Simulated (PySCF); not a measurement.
# InCl (SMILES [Cl][In]): B2PLYP/def2-TZVPPD (core potential)

What is the vertical singlet–triplet gap of InCl at B2PLYP/def2-TZVPPD (core potential)? Input form: a Python script.

Program for the calculation: PySCF 2.14.0.

4 further runs of the same task are left out: 4 set aside as unsound or not needed. Runs told in other sessions of the task aren't counted.

## Step 1: The molecule

InCl has 2 atoms, charge 0, and is taken as a singlet. As SMILES, `[Cl][In]`. The shape comes from GFN2-xTB, which is rough for such elements, and wasn't checked as a minimum.

Bond lengths: Cl1–In2 2.386 Å.

## Step 2: A single-point energy at B2PLYP/def2-TZVPPD (core potential)

Contents of calc.py:

```python
# InCl
from pyscf import gto, dft, mp

mol = gto.Mole()
mol.atom = '''
Cl     0.000000     0.000000     0.000000
In     0.000000     0.000000     2.385660
'''
mol.charge = 0
mol.verbose = 3
mol.ecp = {'In': 'def2-svp'}
mol.max_memory = 1860
mol.basis = 'def2-tzvppd'
mol.build()

calc0 = dft.RKS(mol)
calc0.xc = '0.53*HF + 0.47*B88, 0.73*LYP'
calc0.conv_tol = 1e-10
calc0.grids.level = 5
calc0.kernel()
if not calc0.converged:
    calc0 = calc0.newton().run(calc0.mo_coeff, calc0.mo_occ)

pt = mp.MP2(calc0, frozen=9).run()
energy = calc0.e_tot + 0.27 * pt.e_corr
print('PT2 part  %.8f' % (0.27 * pt.e_corr))
print('E(%s) = %.9f' % ('B2PLYP', energy))
```

The run is started by

```sh
$ OMP_NUM_THREADS=1 python calc.py
```

The program printed:

```text
converged SCF energy = -649.944217007789
E(RMP2) = -650.49614147404  E_corr = -0.551924466250324
E(SCS-RMP2) = -650.459099336135  E_corr = -0.51488232834526
PT2 part  -0.14901961
E(B2PLYP) = -650.093236614
```

Wall time 9.3 s (1 thread of Arm Neoverse V2, shared host); peak memory 0.52 GiB.

## Step 3: The triplet at the same level

Contents of input.py:

```python
from pyscf import gto, dft, mp

mol = gto.M(
    atom='''
Cl     0.000000     0.000000     0.000000
In     0.000000     0.000000     2.385660
''',
    spin=2,
    ecp={'In': 'def2-svp'},
    max_memory=1860,
    basis='def2-tzvppd',
    verbose=4,
)

mf = dft.UKS(mol)
mf.xc = '0.53*HF + 0.47*B88, 0.73*LYP'
mf.conv_tol = 1e-10
mf.grids.level = 5
mf.kernel()
if not mf.converged:
    mf = mf.newton().run(mf.mo_coeff, mf.mo_occ)

pt = mp.MP2(mf, frozen=9).run()
e_tot = mf.e_tot + 0.27 * pt.e_corr
print('PT2 part  %.8f' % (0.27 * pt.e_corr))
print(f'total energy: {e_tot:.8f} hartree')
```

The run is started by

```sh
$ OMP_NUM_THREADS=1 python input.py
```

The program printed:

```text
PySCF version 2.14.0

[INPUT] num. atoms = 2
[INPUT] num. electrons = 38
[INPUT] charge = 0
[INPUT] spin (= nelec alpha-beta = 2S) = 2
[INPUT] symmetry False subgroup None
[INPUT] Mole.unit = angstrom
[INPUT] Symbol           X                Y                Z      unit          X                Y                Z       unit  Magmom
[INPUT]  1 Cl     0.000000000000   0.000000000000   0.000000000000 AA    0.000000000000   0.000000000000   0.000000000000 Bohr   0.0
[INPUT]  2 In     0.000000000000   0.000000000000   2.385660000000 AA    0.000000000000   0.000000000000   4.508244026330 Bohr   0.0

nuclear repulsion = 79.1882599777169
number of shells = 35
number of NR pGTOs = 169
number of NR cGTOs = 107
basis = def2-tzvppd
ecp = {'In': 'def2-svp'}

[... 34 lines left out ...]
[... the frontier-level lines of each cycle are left out ...]
[... 1 line left out ...]
[... 1 line left out ...]
[... 5 lines left out ...]
[... 5 lines left out ...]
[... 50 lines left out ...]
converged SCF energy = -649.822804369678  <S^2> = 2.0077325  2S+1 = 3.0051506
[... 1 line left out ...]
******** <class 'pyscf.mp.ump2.UMP2'> ********
nocc = (np.int64(11), np.int64(9)), nmo = (98, 98)
frozen orbitals 9
E(UMP2) = -650.334403337677  E_corr = -0.511598967999451
E(SCS-UMP2) = -650.294459580167  E_corr = -0.471655210489071
E_corr(same-spin) = -0.164150251281081
E_corr(oppo-spin) = -0.34744871671837
PT2 part  -0.13813172
total energy: -649.96093609 hartree
```

It took 20 s on 1 thread of Arm Neoverse V2, shared host; peak memory 0.54 GiB.

## Step 4: Summary of results

Level: B2PLYP/def2-TZVPPD (core potential), 9 core orbitals frozen.

| quantity | value |
| --- | --- |
| singlet: total energy | -650.09324 Eh |
| singlet: dipole moment (SCF part) | 3.43 D |
| singlet: HOMO energy (SCF part's orbitals) | -8.03 eV |
| singlet: LUMO energy (SCF part's orbitals) | -0.97 eV |
| singlet: HOMO–LUMO gap (SCF part's orbitals) | 7.06 eV |
| triplet: total energy | -649.96094 Eh |
| triplet: dipole moment (SCF part) | 2.51 D |
| triplet: HOMO energy (SCF part's orbitals) (highest over α and β) | -4.83 eV |
| triplet: LUMO energy (SCF part's orbitals) (lowest over α and β) | -4.25 eV |
| triplet: ⟨S²⟩ | 2.008 |
| vertical energy of the triplet above the singlet | 3.600 eV |

At this shape the triplet lies 3.60 eV (347 kJ/mol) above the singlet.
